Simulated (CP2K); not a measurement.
# GaHOF2 (SMILES [OH][Ga]([F])[F]): GFN1-xTB

What is the energy change on altering one bond length of GaHOF2 at GFN1-xTB? 

The results are computed with CP2K 2026.2.

3 further runs of the same task are left out: 2 that didn't finish, 1 set aside as unsound or not needed.

**1. The structure to begin with**

GaHOF2: 5 atoms, total charge 0, spin state singlet. SMILES: `[OH][Ga]([F])[F]`. The shape comes from GFN2-xTB, which is rough for such elements, and wasn't checked as a minimum.

Bond lengths: O1–Ga2 1.728 Å, Ga2–F3 1.726 Å, Ga2–F4 1.742 Å, O1–H5 0.961 Å. Angles: O1–Ga2–F3 123.0°, O1–Ga2–F4 119.2°, F3–Ga2–F4 117.8°, Ga2–O1–H5 115.3°.

**2. Energy and gradient at GFN1-xTB**

Contents of calc.inp:

```
&GLOBAL
  PROJECT calc
  RUN_TYPE ENERGY_FORCE
  PRINT_LEVEL MEDIUM
&END GLOBAL
&FORCE_EVAL
  METHOD QS
  &DFT
    CHARGE 0
    MULTIPLICITY 1
    &QS
      METHOD XTB
      EPS_DEFAULT 1.0E-10
      &XTB
        GFN_TYPE 1
        CHECK_ATOMIC_CHARGES F
      &END XTB
    &END QS
    ! cluster boundary conditions
    &POISSON
      PERIODIC NONE
      POISSON_SOLVER ANALYTIC
    &END POISSON
    ! SCF settings
    &SCF
      SCF_GUESS ATOMIC
      EPS_SCF 1.0E-07
      MAX_SCF 40
      &OT ON
        MINIMIZER CG
        PRECONDITIONER FULL_SINGLE_INVERSE
      &END OT
      &OUTER_SCF
        EPS_SCF 1.0E-07
        MAX_SCF 10
      &END OUTER_SCF
    &END SCF
    &PRINT
      &MOMENTS
        PERIODIC F
        REFERENCE COM
        MAX_MOMENT 1
      &END MOMENTS
      &MO_CUBES
        NLUMO 3
        NHOMO -1
        WRITE_CUBE F
      &END MO_CUBES
      &HIRSHFELD OFF
      &END HIRSHFELD
    &END PRINT
  &END DFT
  ! structure
  &SUBSYS
    &CELL
      ABC [angstrom] 10.4 11 9.7
      PERIODIC NONE
    &END CELL
    &COORD
      UNIT bohr
      O      0.0596587     2.5032257     0.0960359
      Ga     0.3593692    -0.7452702     0.2426597
      F      2.7274795    -2.2364342     1.9183933
      F     -1.8101309    -2.6313302    -1.3620201
      H     -1.3363765     3.1098089    -0.8950688
    &END COORD
    &TOPOLOGY
      &CENTER_COORDINATES
      &END CENTER_COORDINATES
    &END TOPOLOGY
  &END SUBSYS
  &PRINT
    &FORCES ON
    &END FORCES
  &END PRINT
&END FORCE_EVAL
```

Run with:

```console
$ OMP_NUM_THREADS=1 cp2k.psmp calc.inp > calc.out
```

The program printed:

```text
CP2K| version string:                                       CP2K version 2026.2
[...]
 GLOBAL| Method name                                                        CP2K
[...]
 GLOBAL| Run type                                                   ENERGY_FORCE
[...]
                             - Atoms:                                          5
[...]
                             - Spherical basis functions:                     23
[...]
 Number of electrons:                                                         24
[...]
     1 OT CG       0.80E-01    0.0     0.32280301       -16.5002556417 -1.65E+01
[...]
    25 OT CG       0.10E+00    0.0     0.00000007       -16.9405241885 -1.49E-13
  *** SCF run converged in    25 steps ***
[...]
 TB_DIPOLE| Moment [Debye]         -1.19040289       1.78642147      -0.81781382
 TB_DIPOLE| Derivative [a.u.]       0.00000000       0.00000000       0.00000000
[...]
 ENERGY| Total FORCE_EVAL ( QS ) energy [hartree]            -16.940524188509350
 FORCES| Atomic forces [hartree/bohr]
 FORCES|   Atom     x               y               z               |f|
 FORCES|      1 -1.88895257E-04 -1.20679011E-03 -1.51969019E-04   1.23090145E-03
 FORCES|      2  8.83618541E-04 -1.70636989E-02  2.73556813E-04   1.70887517E-02
 FORCES|      3 -1.34270919E-02  8.65420030E-03 -9.50027194E-03   1.85859395E-02
 FORCES|      4  1.19345096E-02  9.65486564E-03  8.81329584E-03   1.77009360E-02
 FORCES|      5  7.97858990E-04 -3.85769164E-05  5.65388304E-04   9.78637359E-04
 FORCES| Sum    -2.40692882E-17 -4.22161221E-18  3.68628739E-17
 FORCES| Total atomic force                                       4.42269614E-17
[...]
```

Run time: 1.9 s. Hardware: 1 thread of AMD EPYC 7R43 (Zen 3), shared host; peak memory 0.19 GiB.

**3. The distorted shape, same level**

Contents of qs.inp:

```
&GLOBAL
  PROJECT qs
  RUN_TYPE ENERGY_FORCE
  PRINT_LEVEL MEDIUM
&END GLOBAL
&FORCE_EVAL
  METHOD QUICKSTEP
  &DFT
    &QS
      METHOD XTB
      EPS_DEFAULT 1.0E-10
      &XTB
        GFN_TYPE 1
        CHECK_ATOMIC_CHARGES F
      &END XTB
    &END QS
    &POISSON
      PERIODIC NONE
      POISSON_SOLVER ANALYTIC
    &END POISSON
    ! SCF settings
    &SCF
      SCF_GUESS ATOMIC
      EPS_SCF 1.0E-07
      MAX_SCF 40
      &OT
        MINIMIZER CG
        PRECONDITIONER FULL_SINGLE_INVERSE
      &END OT
      &OUTER_SCF
        EPS_SCF 1.0E-07
        MAX_SCF 10
      &END OUTER_SCF
    &END SCF
    &PRINT
      &MOMENTS
        PERIODIC F
        REFERENCE COM
        MAX_MOMENT 1
      &END MOMENTS
      &MO_CUBES
        NLUMO 3
        NHOMO -1
        WRITE_CUBE F
      &END MO_CUBES
      &HIRSHFELD OFF
      &END HIRSHFELD
    &END PRINT
  &END DFT
  ! atoms, cell and kinds
  &SUBSYS
    &CELL
      ABC 10.9 11.4 10
      PERIODIC NONE
    &END CELL
    &COORD
      UNIT bohr
      O      1.4556258     1.8966728     1.0870914
      Ga     1.7553364    -1.3518231     1.2337153
      F      4.1234467    -2.8429871     2.9094488
      F     -0.4141637    -3.2378832    -0.3709646
      H     -1.3363765     3.1098089    -0.8950688
    &END COORD
    &TOPOLOGY
      &CENTER_COORDINATES
      &END CENTER_COORDINATES
    &END TOPOLOGY
  &END SUBSYS
  ! extra output
  &PRINT
    &FORCES ON
    &END FORCES
  &END PRINT
&END FORCE_EVAL
```

Run with:

```console
$ OMP_NUM_THREADS=1 cp2k.psmp -i qs.inp > qs.out 2>&1
```

The program printed:

```text
CP2K| version string:                                       CP2K version 2026.2
[...]
 GLOBAL| Method name                                                        CP2K
[...]
 GLOBAL| Run type                                                   ENERGY_FORCE
[...]
                             - Atoms:                                          5
[...]
                             - Spherical basis functions:                     23
[...]
 Number of electrons:                                                         24
[...]
     1 OT CG       0.80E-01    0.0     0.34269646       -16.1642337282 -1.62E+01
[...]
    29 OT CG       0.64E-01    0.0     0.00000008       -16.7755400057 -1.42E-13
  *** SCF run converged in    29 steps ***
[...]
 TB_DIPOLE| Moment [Debye]         -2.39949412       2.94934661      -1.66259366
 TB_DIPOLE| Derivative [a.u.]       0.00000000       0.00000000       0.00000000
[...]
 ENERGY| Total FORCE_EVAL ( QS ) energy [hartree]            -16.775540005700666
 FORCES| Atomic forces [hartree/bohr]
 FORCES|   Atom     x               y               z               |f|
 FORCES|      1 -4.95724310E-02  2.21903767E-02 -3.51748189E-02   6.47078560E-02
 FORCES|      2 -3.61382360E-03 -1.16168573E-02 -2.85041521E-03   1.24954376E-02
 FORCES|      3 -1.21408098E-02  7.76875962E-03 -8.58905984E-03   1.67787019E-02
 FORCES|      4  1.13125316E-02  8.96679621E-03  8.35063219E-03   1.66766263E-02
 FORCES|      5  5.40145328E-02 -2.73090752E-02  3.82636618E-02   7.16063067E-02
 FORCES| Sum    -6.93889390E-17 -5.55111512E-17 -2.77555756E-17
 FORCES| Total atomic force                                       9.30950307E-17
[...]
```

Wall time 2.5 s (1 thread of AMD EPYC 7R43 (Zen 3), shared host); peak memory 0.19 GiB.

**4. What came out**

Level: GFN1-xTB.

| quantity | value |
| --- | --- |
| first shape: total energy | -16.94052 Eh |
| first shape: dipole moment (from atomic charges alone) | 2.30 D |
| first shape: HOMO energy | -13.79 eV |
| first shape: dispersion energy | -1.99 kJ/mol |
| first shape: largest force on an atom | 0.956 eV/Å |
| distorted shape: total energy | -16.77554 Eh |
| distorted shape: dipole moment (from atomic charges alone) | 4.15 D |
| distorted shape: HOMO energy | -13.41 eV |
| distorted shape: dispersion energy | -2.29 kJ/mol |
| distorted shape: largest force on an atom | 3.682 eV/Å |
| energy change with the O1–H5 bond stretched from 0.961 to 1.922 Å | 4.489 eV |

**Reading.** With the O1–H5 bond stretched from 0.961 to 1.922 Å the energy rises by 4.49 eV (104 kcal/mol). The first shape isn't relaxed at this level, so the change isn't measured from a minimum. The largest force (first shape) is 0.96 eV/Å: the shape isn't a stationary point for this species at this level. The dipole (first shape) comes from point charges on the atoms alone, without atomic dipoles, so it is partial. The dipole (distorted shape) comes from point charges on the atoms alone, without atomic dipoles, so it is partial.
